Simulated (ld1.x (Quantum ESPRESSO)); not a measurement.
# Ce: generating and testing a TM potential

Task: generate the file, and judge it by its errors in other configurations, its logarithmic derivatives, its ghosts and its cutoff.

Program: ld1.x (Quantum ESPRESSO) 7.5. Reference atom: BLYP, scalar-relativistic, spherical and spin-unpolarised. All values are calculated.

**1. The atom and the settings**

Typed settings, in words:

```json
{
 "element": "cerium (Ce, Z = 58)",
 "type": "norm-conserving Troullier–Martins (Kleinman–Bylander form)",
 "frozen core": "[Kr] 4d10 5s2",
 "valence charge": "10",
 "reference configuration": "4f1 5p6 5d1 6s0 6p0 (charge +2)",
 "partial waves": "5p (bound): rc 2.60 bohr; 5d (bound): rc 2.90 bohr; 4f (bound): rc 0.85 bohr; 6s (bound, empty): rc 2.65 bohr",
 "local potential": "the s channel",
 "core correction": "a·sin(br)/r model core, default radius (core density twice the valence density)"
}
```

The nodes and maxima of the atom's own shells, from an earlier all-electron run, set the scale for the radii.

All-electron outer shells of the reference configuration (BLYP, scalar-relativistic, ld1.x):

```tsv
shell	level (eV)	outermost node (bohr)	outermost maximum (bohr)
4d	-123.14	0.31	0.66
5s	-53.22	0.75	1.37
5p	-35.74	0.81	1.53
4f	-18.04	–	0.71
5d	-14.78	0.92	2.10
6s	-13.91	1.79	3.37
6p	-10.20	2.09	4.01
```

**2. The generation run**

Ce.in

```
 &input
   title='Ce', zed=58., rel=1, dft='BLYP', iswitch=3,
   config='[Xe] 4f1 5d1 6s0 6p0',
   nld=4, rlderiv=3.15, eminld=-5.0, emaxld=5.0, deld=0.02
 /
 &inputp
   pseudotype=2, tm=.true., lloc=0,
   nlcc=.true.,
   file_pseudopw='Ce.UPF', file_wfcaegen='ae.wfc', file_wfcncgen='nc.wfc', file_beta='beta', file_chi='chi'
 /
4
5P  2  1   6.00   0.00  2.60  2.60  0.0
5D  3  2   1.00   0.00  2.90  2.90  0.0
4F  4  3   1.00   0.00  0.85  0.85  0.0
6S  1  0   0.00   0.00  2.65  2.65  0.0
 &test
   configts(1)='4f1 5p6 5d1 6s0 6p0'
 /
```

The run is started by

```bash
$ ld1.x < Ce.in > Ce.out
```

What the program wrote to Ce.out (without the banner and most projector matrices):

```text
     Program LD1 v.7.5
     --------------------------- All-electron run ----------------------------

     Ce
     scalar relativistic calculation

     atomic number is 58.00
     dft =BLYP   lsd =0 sic =0 latt =0  beta=0.20 tr2=1.0E-14
     Exchange-correlation= BLYP
                           (   1   3   1   3   0   0   0)
     mesh =1255 r(mesh) = 100.94310 a.u. xmin = -7.00 dx = 0.01250
     1 Ry =  13.60569312 eV, c = 137.03599908

     n l     nl                  e(Ry)          e(Ha)          e(eV)
     1 0     1S 1( 2.00)     -2961.2198     -1480.6099    -40289.4479
     2 0     2S 1( 2.00)      -474.9231      -237.4615     -6461.6575
     2 1     2P 1( 6.00)      -425.4546      -212.7273     -5788.6045
     3 0     3S 1( 2.00)      -102.9828       -51.4914     -1401.1518
     3 1     3P 1( 6.00)       -87.2538       -43.6269     -1187.1485
     4 0     4S 1( 2.00)       -21.5718       -10.7859      -293.4990
     4 1     4P 1( 6.00)       -16.4375        -8.2187      -223.6430
     3 2     3D 1(10.00)       -64.9070       -32.4535      -883.1044
     5 0     5S 1( 2.00)        -3.9116        -1.9558       -53.2201
     5 1     5P 1( 6.00)        -2.6267        -1.3133       -35.7375
     4 2     4D 1(10.00)        -9.0505        -4.5252      -123.1380
     4 3     4F 1( 1.00)        -1.3259        -0.6630       -18.0399
     5 2     5D 1( 1.00)        -1.0862        -0.5431       -14.7786
     6 0     6S 1( 0.00)        -1.0227        -0.5113       -13.9145
     6 1     6P 1( 0.00)        -0.7498        -0.3749       -10.2018

     final scf error:  9.5E-15 reached in  25 iterations

     Etot =  -17721.153887 Ry,   -8860.576943 Ha, -241108.581569 eV

     Ekin =   18784.427185 Ry,    9392.213592 Ha,  255575.151770 eV
     Encl =  -42872.523202 Ry,  -21436.261601 Ha, -583310.394090 eV
     Eh   =    6786.231973 Ry,    3393.115986 Ha,   92331.389680 eV
     Exc  =    -419.289843 Ry,    -209.644921 Ha,   -5704.728928 eV

     normalization and overlap integrals

     s(1S/1S) =  1.000000  <r> =   0.0246  <r2> =    0.0008  r(max) =   0.0158
     s(2S/2S) =  1.000000  <r> =   0.1052  <r2> =    0.0131  r(max) =   0.0887
     s(2P/2P) =  1.000000  <r> =   0.0924  <r2> =    0.0104  r(max) =   0.0717
     s(3S/3S) =  1.000000  <r> =   0.2787  <r2> =    0.0887  r(max) =   0.2534
     s(3P/3P) =  1.000000  <r> =   0.2767  <r2> =    0.0888  r(max) =   0.2502
     s(4S/4S) =  1.000000  <r> =   0.6373  <r2> =    0.4581  r(max) =   0.5928
     s(4P/4P) =  1.000000  <r> =   0.6748  <r2> =    0.5177  r(max) =   0.6154
     s(3D/3D) =  1.000000  <r> =   0.2536  <r2> =    0.0758  r(max) =   0.2049
     s(5S/5S) =  1.000000  <r> =   1.5131  <r2> =    2.5703  r(max) =   1.3697
     s(5P/5P) =  1.000000  <r> =   1.7475  <r2> =    3.4530  r(max) =   1.5327
     s(4D/4D) =  1.000000  <r> =   0.7444  <r2> =    0.6425  r(max) =   0.6551
     s(4F/4F) =  1.000000  <r> =   1.0879  <r2> =    1.5485  r(max) =   0.7061
     s(5D/5D) =  1.000000  <r> =   2.5687  <r2> =    7.6305  r(max) =   2.0950
     s(6S/6S) =  1.000000  <r> =   3.6888  <r2> =   15.1578  r(max) =   3.3688
     s(6P/6P) =  1.000000  <r> =   4.4196  <r2> =   21.7983  r(max) =   4.0131

     ------------------------ End of All-electron run ------------------------

     --------------------- Generating NC pseudopotential ---------------------

      Generating local pot.: lloc=0, matching radius rcloc =   2.6500

      Computing core charge for nlcc:

       r > 1.16 : true rho core
       r < 1.16 : rho core = a sin(br)/r    a=  11.98  b=   2.26

      Integrated core pseudo-charge :   9.14

      Wfc   5P  rcut= 2.624  Using Troullier-Martins method

      Wfc   5D  rcut= 2.900  Using Troullier-Martins method

      Wfc   4F  rcut= 0.852  Using Troullier-Martins method

     ------------------- End of pseudopotential generation -------------------

     [... the all-electron block is printed once more ...]


     Computing logarithmic derivative in   3.14504
     Computing logarithmic derivative in   3.14504
     Computing the partial wave expansion
       no projector for channel:   0
     R is outside the sphere for l=    1 j= 0.00
     R is outside the sphere for l=    2 j= 0.00
     R is outside the sphere for l=    3 j= 0.00

     ---------------------- Testing the pseudopotential ----------------------

     Ce
     scalar relativistic calculation

     atomic number is 58.00   valence charge is 10.00
     dft =BLYP   lsd =0 sic =0 latt =0  beta=0.20 tr2=1.0E-14
     mesh =1255 r(mesh) = 100.94310 xmin = -7.00 dx = 0.01250

     n l     nl             e AE (Ry)        e PS (Ry)    De AE-PS (Ry)
     4 3     4F   1( 1.00)       -1.32591       -1.32545       -0.00046
     2 1     5P   1( 6.00)       -2.62666       -2.62666        0.00000
     3 2     5D   1( 1.00)       -1.08621       -1.08621        0.00000
     1 0     6S   1( 0.00)       -1.02270       -1.02269       -0.00000
     3 1     6P   1( 0.00)       -0.74982       -0.70436       -0.04546  !

     eps = 2.7E-15  iter =  5

     Etot =  -17721.153887 Ry,   -8860.576943 Ha, -241108.581569 eV
     Etotps =   -63.248438 Ry,     -31.624219 Ha,    -860.538840 eV

     Ekin =      37.248852 Ry,      18.624426 Ha,     506.796454 eV
     Encl =     -54.423793 Ry,     -27.211897 Ha,    -740.473431 eV
     Ehrt =      32.803321 Ry,      16.401660 Ha,     446.311912 eV
     Ecxc =     -22.752361 Ry,     -11.376180 Ha,    -309.561638 eV
     (Ecc =     -13.326077 Ry,      -6.663038 Ha,    -181.310508 eV)
     Epseu=     -56.124457 Ry,     -28.062228 Ha,    -763.612137 eV

     ---------------------- End of pseudopotential test ----------------------
```

Wall time 2.2 s (1 thread, shared host). This counts the later configuration tests of the new file too.

Partial waves on a coarse radial grid (AE all-electron, PS pseudo):

| r (bohr) | 5d AE | 5d PS |
| --- | --- | --- |
| 0.145 | 0.1969 | 0.0012 |
| 0.290 | 0.0156 | 0.0097 |
| 0.435 | -0.2402 | 0.0313 |
| 0.580 | -0.3083 | 0.0698 |
| 0.725 | -0.2205 | 0.1263 |
| 0.870 | -0.0602 | 0.1984 |
| 1.015 | 0.1149 | 0.2815 |
| 1.160 | 0.2752 | 0.3690 |
| 1.305 | 0.4088 | 0.4538 |
| 1.450 | 0.5127 | 0.5296 |
| 1.595 | 0.5883 | 0.5916 |
| 1.740 | 0.6389 | 0.6374 |
| 1.885 | 0.6687 | 0.6666 |
| 2.030 | 0.6818 | 0.6804 |
| 2.175 | 0.6818 | 0.6811 |
| 2.320 | 0.6716 | 0.6714 |
| 2.465 | 0.6538 | 0.6538 |
| 2.610 | 0.6304 | 0.6304 |
| 2.755 | 0.6032 | 0.6032 |
| 2.900 | 0.5733 | 0.5733 |
| 3.045 | 0.5418 | 0.5418 |
| 3.190 | 0.5095 | 0.5095 |
| 3.335 | 0.4770 | 0.4770 |
| 3.480 | 0.4449 | 0.4449 |
| 3.625 | 0.4134 | 0.4134 |
| 3.770 | 0.3828 | 0.3828 |

**3. Configuration tests**

Ce.test.in

```
 &input
   title='Ce', zed=58., rel=1, dft='BLYP', iswitch=2,
   config='[Xe] 4f1 5d1 6s0 6p0'
 /
 &test
   file_pseudo='Ce.UPF', nconf=8,
   configts(1)='4f1 5p6 5d1 6s0 6p0',
   configts(2)='4f1 5p6 5d1 6s2 6p0',
   configts(3)='4f1 5p6 5d1 6s1 6p0',
   configts(4)='4f1 5p6 5d0 6s0 6p0',
   configts(5)='4f0 5p6 5d0 6s0 6p0',
   configts(6)='4f0 5p6 5d2 6s1 6p0',
   configts(7)='4f1 5p6 5d1 6s0 6p1',
   configts(8)='4f1 5p6 5d2 6s1 6p0'
 /
```

The run is started by

```bash
$ ld1.x < Ce.test.in > Ce.test.out
```

Ce.test.out, the pseudopotential blocks, each with the warnings that came before it:

```text
     ---------------------- Testing the pseudopotential ----------------------

     Ce
     scalar relativistic calculation

     atomic number is 58.00   valence charge is 10.00
     dft =BLYP   lsd =0 sic =0 latt =0  beta=0.20 tr2=1.0E-14
     mesh =1255 r(mesh) = 100.94310 xmin = -7.00 dx = 0.01250

     n l     nl             e AE (Ry)        e PS (Ry)    De AE-PS (Ry)
     4 3     4F   1( 1.00)       -1.32591       -1.32545       -0.00046
     2 1     5P   1( 6.00)       -2.62666       -2.62666        0.00000
     3 2     5D   1( 1.00)       -1.08621       -1.08621        0.00000
     1 0     6S   1( 0.00)       -1.02270       -1.02269       -0.00000
     3 1     6P   1( 0.00)       -0.74982       -0.70436       -0.04546  !

     eps = 8.1E-15  iter =  5

     Etot =  -17721.153887 Ry,   -8860.576943 Ha, -241108.581568 eV
     Etotps =   -63.248438 Ry,     -31.624219 Ha,    -860.538838 eV

     Ekin =      37.248852 Ry,      18.624426 Ha,     506.796454 eV
     Encl =     -54.423793 Ry,     -27.211897 Ha,    -740.473431 eV
     Ehrt =      32.803320 Ry,      16.401660 Ha,     446.311910 eV
     Ecxc =     -22.752361 Ry,     -11.376180 Ha,    -309.561638 eV
     (Ecc =     -13.326077 Ry,      -6.663038 Ha,    -181.310508 eV)
     Epseu=     -56.124457 Ry,     -28.062228 Ha,    -763.612132 eV

     ---------------------- End of pseudopotential test ----------------------

     ---------------------- Testing the pseudopotential ----------------------

     Ce
     [...]
     n l     nl             e AE (Ry)        e PS (Ry)    De AE-PS (Ry)
     4 3     4F   1( 1.00)       -0.37858       -0.39087        0.01229  !
     2 1     5P   1( 6.00)       -1.68798       -1.69816        0.01018  !
     3 2     5D   1( 1.00)       -0.21101       -0.21530        0.00429
     1 0     6S   1( 2.00)       -0.26384       -0.26672        0.00288
     3 1     6P   1( 0.00)       -0.08816       -0.07435       -0.01381  !

     eps = 6.6E-15  iter = 17

     Etot =  -17722.413589 Ry,   -8861.206795 Ha, -241125.720694 eV
     Etotps =   -64.511701 Ry,     -32.255850 Ha,    -877.726405 eV
     dEtot_ae =      -1.259703 Ry
     dEtot_ps =      -1.263263 Ry,   Delta E=       0.003560 Ry

     [...]
     ---------------------- End of pseudopotential test ----------------------

     ---------------------- Testing the pseudopotential ----------------------

     Ce
     [...]
     n l     nl             e AE (Ry)        e PS (Ry)    De AE-PS (Ry)
     4 3     4F   1( 1.00)       -0.81580       -0.81931        0.00351
     2 1     5P   1( 6.00)       -2.12303       -2.12775        0.00472
     3 2     5D   1( 1.00)       -0.61934       -0.62197        0.00263
     1 0     6S   1( 1.00)       -0.62332       -0.62519        0.00187
     3 1     6P   1( 0.00)       -0.39877       -0.37183       -0.02694  !

     eps = 3.5E-15  iter = 16

     Etot =  -17721.974141 Ry,   -8860.987070 Ha, -241119.741690 eV
     Etotps =   -64.069553 Ry,     -32.034776 Ha,    -871.710672 eV
     dEtot_ae =      -0.820254 Ry
     dEtot_ps =      -0.821115 Ry,   Delta E=       0.000861 Ry

     [...]
     ---------------------- End of pseudopotential test ----------------------

     ---------------------- Testing the pseudopotential ----------------------

     Ce
     [...]
     n l     nl             e AE (Ry)        e PS (Ry)    De AE-PS (Ry)
     4 3     4F   1( 1.00)       -2.09231       -2.10394        0.01163  !
     2 1     5P   1( 6.00)       -3.35889       -3.37018        0.01129  !
     3 2     5D   1( 0.00)       -1.73483       -1.74089        0.00606  !
     1 0     6S   1( 0.00)       -1.54285       -1.56146        0.01861  !
     3 1     6P   1( 0.00)       -1.20702       -1.12786       -0.07916  !

     eps = 1.8E-15  iter =  7

     Etot =  -17719.749632 Ry,   -8859.874816 Ha, -241089.475705 eV
     Etotps =   -61.841167 Ry,     -30.920583 Ha,    -841.391940 eV
     dEtot_ae =       1.404255 Ry
     dEtot_ps =       1.407271 Ry,   Delta E=      -0.003016 Ry

     [...]
     ---------------------- End of pseudopotential test ----------------------

     Warning: n=1, l=0 expected 0 nodes, found 1
     Warning: n=4, l=3 expected 0 nodes, found 1
     ---------------------- Testing the pseudopotential ----------------------

     Ce
     [...]
     n l     nl             e AE (Ry)        e PS (Ry)    De AE-PS (Ry)
     4 3     4F   1( 0.00)       -3.45512       -3.57499        0.11987  !
     2 1     5P   1( 6.00)       -4.39736       -4.45914        0.06179  !
     3 2     5D   1( 0.00)       -2.59760       -2.60913        0.01153  !
     1 0     6S   1( 0.00)       -2.19184       -2.19184        0.00000
     3 1     6P   1( 0.00)       -1.78822       -1.65057       -0.13766  !

     eps = 4.7E-15  iter =  7

     Etot =  -17716.987558 Ry,   -8858.493779 Ha, -241051.895775 eV
     Etotps =   -59.011143 Ry,     -29.505571 Ha,    -802.887502 eV
     dEtot_ae =       4.166329 Ry
     dEtot_ps =       4.237295 Ry,   Delta E=      -0.070966 Ry

     [...]
     ---------------------- End of pseudopotential test ----------------------

     ---------------------- Testing the pseudopotential ----------------------

     Ce
     [...]
     n l     nl             e AE (Ry)        e PS (Ry)    De AE-PS (Ry)
     4 3     4F   1( 0.00)       -1.27331       -1.19312       -0.08018  !
     2 1     5P   1( 6.00)       -2.32430       -2.27112       -0.05317  !
     3 2     5D   1( 2.00)       -0.71071       -0.66605       -0.04466  !
     1 0     6S   1( 1.00)       -0.65626       -0.65946        0.00321
     3 1     6P   1( 0.00)       -0.41736       -0.37050       -0.04686  !

     eps = 5.3E-15  iter = 63

     Etot =  -17721.596681 Ry,   -8860.798340 Ha, -241114.606090 eV
     Etotps =   -63.686987 Ry,     -31.843493 Ha,    -866.505595 eV
     dEtot_ae =      -0.442794 Ry
     dEtot_ps =      -0.438549 Ry,   Delta E=      -0.004246 Ry

     [...]
     ---------------------- End of pseudopotential test ----------------------

     ---------------------- Testing the pseudopotential ----------------------

     Ce
     [...]
     n l     nl             e AE (Ry)        e PS (Ry)    De AE-PS (Ry)
     4 3     4F   1( 1.00)       -0.89371       -0.92162        0.02791  !
     2 1     5P   1( 6.00)       -2.19896       -2.22553        0.02658  !
     3 2     5D   1( 1.00)       -0.68191       -0.70318        0.02127  !
     1 0     6S   1( 0.00)       -0.66806       -0.68287        0.01481  !
     3 1     6P   1( 1.00)       -0.43629       -0.41722       -0.01907  !

     eps = 2.8E-15  iter = 14

     Etot =  -17721.746112 Ry,   -8860.873056 Ha, -241116.639204 eV
     Etotps =   -63.810378 Ry,     -31.905189 Ha,    -868.184426 eV
     dEtot_ae =      -0.592225 Ry
     dEtot_ps =      -0.561940 Ry,   Delta E=      -0.030285 Ry

     [...]
     ---------------------- End of pseudopotential test ----------------------

     ---------------------- Testing the pseudopotential ----------------------

     Ce
     [...]
     n l     nl             e AE (Ry)        e PS (Ry)    De AE-PS (Ry)
     4 3     4F   1( 1.00)       -0.26624       -0.26682        0.00058
     2 1     5P   1( 6.00)       -1.58338       -1.58284       -0.00054
     3 2     5D   1( 2.00)       -0.14480       -0.14414       -0.00066
     1 0     6S   1( 1.00)       -0.22876       -0.23242        0.00366
     3 1     6P   1( 0.00)       -0.07100       -0.06071       -0.01029  !

     eps = 9.1E-15  iter = 12

     Etot =  -17722.344464 Ry,   -8861.172232 Ha, -241124.780192 eV
     Etotps =   -64.440786 Ry,     -32.220393 Ha,    -876.761561 eV
     dEtot_ae =      -1.190577 Ry
     dEtot_ps =      -1.192348 Ry,   Delta E=       0.001771 Ry

     [...]
     ---------------------- End of pseudopotential test ----------------------
```

The tests as a table, with energies relative to 4f1 5p6 5d1 6s0 6p0. A star marks tests that logged a warning.

```tsv
valence configuration	charge	ΔE all-electron (eV)	error AE − PS (meV)
4f1 5p6 5d1 6s2 6p0	0	-17.139	+48
4f1 5p6 5d1 6s1 6p0	+1	-11.160	+12
4f1 5p6 5d0 6s0 6p0	+3	19.106	-41
4f0 5p6 5d0 6s0 6p0 *	+4	56.686	-966
4f0 5p6 5d2 6s1 6p0	+1	-6.025	-58
4f1 5p6 5d1 6s0 6p1	+1	-8.058	-412
4f1 5p6 5d2 6s1 6p0	0	-16.199	+24
```

**4. Logarithmic derivatives**

Taken from the files of the generation run. The phase is arctan(r·u′/u) with u = r·R, unwrapped, with energies in Ry. A pole is an energy at which the radial function vanishes at the test radius. The pseudo phase is shifted by a multiple of π to meet the all-electron one at the reference energy. Levels narrower than the energy grid can be missing from the poles. The last column is the largest difference on the grid between −1 and +1 Ry.

| channel | radius (bohr) | reference (Ry) | poles AE | poles PS | window around the reference with phases within 0.05 rad (Ry) | largest difference near zero (rad) |
| --- | --- | --- | --- | --- | --- | --- |
| s | 3.15 | -1.02 | -3.85, 1.41 | -0.51, 2.64 | -3.3 to -0.9 | 3.020 |
| p | 3.15 | -2.63 | -2.47, 2.55 | -2.46, 4.34 | below -1.3 | 1.304 |
| d | 3.15 | -1.09 | -0.46, 4.56 | -0.42 | below 0.5 | 0.132 |
| f | 3.15 | -1.33 | -1.29, 2.02 | -1.28 | -1.3 to -1.0 | 1.835 |

Phases (rad) along the scan:

| E (Ry) | s AE | s PS | d AE | d PS |
| --- | --- | --- | --- | --- |
| -5.00 | 1.382 | -1.747 | 1.408 | 1.409 |
| -4.48 | 1.346 | -1.762 | 1.395 | 1.396 |
| -3.96 | -0.385 | -1.781 | 1.379 | 1.380 |
| -3.44 | -1.751 | -1.807 | 1.356 | 1.358 |
| -2.92 | -1.806 | -1.844 | 1.323 | 1.325 |
| -2.40 | -1.868 | -1.902 | 1.265 | 1.269 |
| -1.88 | -1.972 | -2.005 | 1.129 | 1.137 |
| -1.36 | -2.224 | -2.246 | 0.367 | 0.380 |
| -0.84 | -3.156 | -3.212 | -1.358 | -1.355 |
| -0.32 | -4.220 | -5.975 | -1.613 | -1.598 |
| 0.20 | -4.512 | -7.390 | -1.732 | -1.700 |
| 0.72 | -4.628 | -7.626 | -1.864 | -1.786 |
| 1.24 | -4.695 | -7.728 | -2.151 | -1.903 |
| 1.76 | -4.744 | -7.787 | -3.297 | -2.136 |
| 2.28 | -4.788 | -7.830 | -4.268 | -2.841 |
| 2.80 | -4.836 | -7.864 | -4.504 | -3.945 |
| 3.32 | -4.902 | -7.897 | -4.602 | -4.342 |
| 3.84 | -5.021 | -7.933 | -4.659 | -4.492 |
| 4.36 | -5.355 | -7.982 | -4.699 | -4.569 |
| 4.88 | -6.688 | -8.076 | -4.732 | -4.617 |

**5. Cutoff and ghost test in a Bessel basis**

A separate test, outside the generator: the pseudo-atom's Hamiltonian at the reference potential is diagonalised in spherical Bessel functions j_l(qr) that vanish at 20 bohr, with q² up to the cutoff.

All-electron valence levels (Ry): 5p -2.6267, 6p -0.7498, 5d -1.0862, 4f -1.3259, 6s -1.0227. The lowest levels of each channel (Ry) by cutoff; the last column sums, over occupied levels, occupation times the distance from the level at 400 Ry. A positive value at high cutoff is not a bound level.

| cutoff (Ry) | p #1 | p #2 | d #1 | f #1 | s #1 | Σ f·Δε (mRy) |
| --- | --- | --- | --- | --- | --- | --- |
| 8 | -2.6081 | -0.7032 | -1.0493 | -0.3239 | -1.0066 | 1150.9 |
| 25 | -2.6267 | -0.7042 | -1.0862 | -0.3248 | -1.0211 | 1000.9 |
| 50 | -2.6268 | -0.7043 | -1.0862 | -0.3251 | -1.0226 | 1000.5 |
| 100 | -2.6268 | -0.7044 | -1.0862 | -0.3274 | -1.0227 | 998.1 |
| 180 | -2.6268 | -0.7044 | -1.0862 | -0.8221 | -1.0227 | 503.4 |
| 400 | -2.6268 | -0.7044 | -1.0862 | -1.3255 | -1.0227 | 0.0 |

The sum stays within 10 mRy only somewhere over 300 Ry and within 1 mRy only somewhere over 300 Ry. The sum leaves out empty levels, which can need more. Ghost test: no level below the all-electron spectrum of its channel (p, d, f, s tested).

**6. What came out**

| quantity | value |
| --- | --- |
| cutoffs for 10 and 1 mRy, occupied levels | over 300 Ry and over 300 Ry |
| bound ghosts | none below the valence levels; a pole at negative energy in s is suspect |
| largest test error (AE − PS) | -966 meV, for 4f0 5p6 5d0 6s0 6p0 (this test logged a warning) |
| largest phase difference near zero energy, channels read | 3.020 rad |

By total energies transferability is poor: the largest error is 966 meV on 56.7 eV, for 4f0 5p6 5d0 6s0 6p0. That test lies far up in energy; among those under 40 eV, nearer to bonding, the largest error is 412 meV. The potential is very hard: the looser tolerance needs over 300 Ry. The slowest occupied level is 4f: taken alone it needs over 300 Ry to come within 1 mRy, against 18 Ry for 5p. The ghost test, which looks below the valence levels, finds nothing, but the pseudo curve has an extra pole at negative energy (s at -0.51 Ry): a spurious bound state among the atom's levels is likely, and the file can't be cleared. Near zero energy the largest phase difference among the channels read is 3.02 rad, in the s channel. A step near π is an extra or missing state, not a misfit of shape. The pseudo curves have a pole with no partner nearby in the atom's: s at -0.51 Ry. All of this concerns the isolated atom, not yet a solid.
